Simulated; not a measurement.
**H5N2PSi: atomisation energy, by script**

How much energy holds H5N2PSi together? The task is an atomisation energy, for H5N2PSi.

Computed with an electronic-structure code through its Python package. Level of theory: B3LYP+D3(BJ)/cc-pVTZ.

## (1) The structure

Bond lengths: N1–Si2 1.621 Å, Si2–N3 1.676 Å, Si2–P4 2.214 Å, N3–P4 1.653 Å, N1–H5 1.025 Å, N1–H6 1.034 Å, Si2–H7 1.500 Å, N3–H8 1.084 Å, P4–H9 1.485 Å. Angles (14 of 15 angles, heavy atoms first): N1–Si2–N3 92.5°, N1–Si2–P4 115.4°, N3–Si2–P4 47.9°, Si2–N3–P4 83.3°, Si2–P4–N3 48.8°, N1–Si2–H7 114.2°, N3–Si2–H7 101.8°, P4–Si2–H7 121.5°, Si2–N1–H5 110.9°, Si2–N1–H6 109.5°, Si2–N3–H8 106.5°, P4–N3–H8 108.0°, Si2–P4–H9 93.4°, N3–P4–H9 97.1°.

The script holds or builds the structure itself.

## (2) The code

File h5n2psi.py:

```python
"""Atomisation energy of H5N2PSi at the given geometry."""

from collections import Counter

import dft as az
from ase import Atoms


def single_point(molecule, charge=0, unpaired=0):
    calc = molecule.calculation().basis(gaussian="cc-pVTZ").functional("b3lyp", dispersion="d3bj")
    if charge:
        calc = calc.charge(charge)
    if unpaired:
        calc = calc.spin("collinear", total=unpaired)
    return calc.run(threads=1, backend="cpu").report["free_energy_ev"]

atoms = Atoms(["N", "Si", "N", "P", "H", "H", "H", "H", "H"], positions=[
    [-0.9647, 1.1274, 0.074],
    [0.3897, 0.4694, 0.6741],
    [0.5334, -0.5894, -0.6172],
    [0.4973, -1.7393, 0.5704],
    [-1.7243, 0.4403, 0.0493],
    [-0.8331, 1.3308, -0.931],
    [1.6132, 1.3214, 0.5085],
    [1.5547, -0.5059, -0.9714],
    [-0.9777, -1.9009, 0.6262],
])
mol = az.Crystal.molecule_from_ase(atoms)

# unpaired electrons of the ground-state atoms
unpaired = {"N": 3, "Si": 2, "P": 3, "H": 1}
counts = Counter(site.symbol for site in mol.cartesian_sites)
atom_energy = {s: single_point(az.Crystal.molecule().atom(s, (0, 0, 0)), 0, unpaired[s]) for s in counts}
whole = single_point(mol, 0, 0)
for s, e in atom_energy.items():
    print(f"{s:2s} x{counts[s]}  {e:14.5f} eV")
print(f"H5N2PSi: {whole:.5f} eV")
split = sum(counts[s] * e for s, e in atom_energy.items()) - whole
print(f"atomisation energy (no zero-point term): {96.485332 * split:.1f} kJ/mol, {split / sum(counts.values()):.3f} eV an atom")
```

## (3) What the engine is handed

The engine receives this input (first run):

```yaml
crystal:
  periodic: [false, false, false]
  atoms:
    - { symbol: "N", position_ang: [0.0, 0.0, 0.0] }
basis:
  gaussian:
    orbitals: cc-pVTZ
hamiltonian:
  xc: b3lyp
  dispersion: d3bj
magnetization:
  spin_polarized: true
  initial_magnetization: 3.0
```

## (4) Running it

Started as:

```console
$ python h5n2psi.py
```

What it wrote:

```text
N  x2     -1485.79013 eV
Si x1     -7874.87526 eV
P  x1     -9286.86089 eV
H  x5       -13.66437 eV
H5N2PSi: -20229.57580 eV
atomisation energy (no zero-point term): 2695.6 kJ/mol, 3.104 eV an atom
```

It took 6 s on 1 thread of Intel Xeon 6975P-C (Granite Rapids), shared host; peak memory 0.43 GiB.

## (5) Inputs of later runs

The engine's inputs for some of the other runs:

Run 2, against run 1:

```diff
@@ -4 +4 @@
-    - { symbol: "N", position_ang: [0.0, 0.0, 0.0] }
+    - { symbol: Si, position_ang: [0.0, 0.0, 0.0] }
@@ -13 +13 @@
-  initial_magnetization: 3.0
+  initial_magnetization: 2.0
```

Run 4, against run 1:

```diff
@@ -4 +4 @@
-    - { symbol: "N", position_ang: [0.0, 0.0, 0.0] }
+    - { symbol: H, position_ang: [0.0, 0.0, 0.0] }
@@ -13 +13 @@
-  initial_magnetization: 3.0
+  initial_magnetization: 1.0
```

Run 5, against run 1:

```diff
@@ -4 +4,9 @@
-    - { symbol: "N", position_ang: [0.0, 0.0, 0.0] }
+    - { symbol: "N", position_ang: [-0.9647, 1.1274, 0.074] }
+    - { symbol: Si, position_ang: [0.3897, 0.4694, 0.6741] }
+    - { symbol: "N", position_ang: [0.5334, -0.5894, -0.6172] }
+    - { symbol: P, position_ang: [0.4973, -1.7393, 0.5704] }
+    - { symbol: H, position_ang: [-1.7243, 0.4403, 0.0493] }
+    - { symbol: H, position_ang: [-0.8331, 1.3308, -0.931] }
+    - { symbol: H, position_ang: [1.6132, 1.3214, 0.5085] }
+    - { symbol: H, position_ang: [1.5547, -0.5059, -0.9714] }
+    - { symbol: H, position_ang: [-0.9777, -1.9009, 0.6262] }
@@ -11,3 +18,0 @@
-magnetization:
-  spin_polarized: true
-  initial_magnetization: 3.0
```

## (6) Run by run

One row for each of the 5 runs:

| run | system | unpaired or total moment | energy (eV) | <S²> | SCF cycles | CPU time (s) |
| --- | --- | --- | --- | --- | --- | --- |
| 1 | N | 3 | -1485.7901 | 3.75 | 10 | 0.13 |
| 2 | Si | 2 | -7874.8753 | 2.00 | 23 | 0.39 |
| 3 | P | 3 | -9286.8609 | 3.75 | 11 | 0.23 |
| 4 | H | 1 | -13.6644 | 0.75 | 8 | 0.05 |
| 5 | H5N2PSi | not set | -20229.5758 | 0.00 | 19 | 4.6 |

Totals carry meaning only in balanced differences at one level of theory.

## (7) What came out

| quantity | value |
| --- | --- |
| atomisation energy, no zero point | 2695.6 kJ/mol |
| runs compared | 5 |

What this shows: Zero-point motion and spin-orbit terms of the atoms are left out, and both would lower it. 2695.6 kJ/mol from the electronic energies, without the zero-point term. Caveats:
- The geometry is a force-field or estimated start, not a minimum of this method, and the basis set is short of its limit. All parts are taken at fixed geometry, without zero-point energy.
- b3lyp holds the VWN-RPA fit, as in Gaussian; the form of ORCA and Turbomole is b3lyp5.
- For Al to Cl the sets with a tight d function, cc-pV(X+d)Z, are usual.
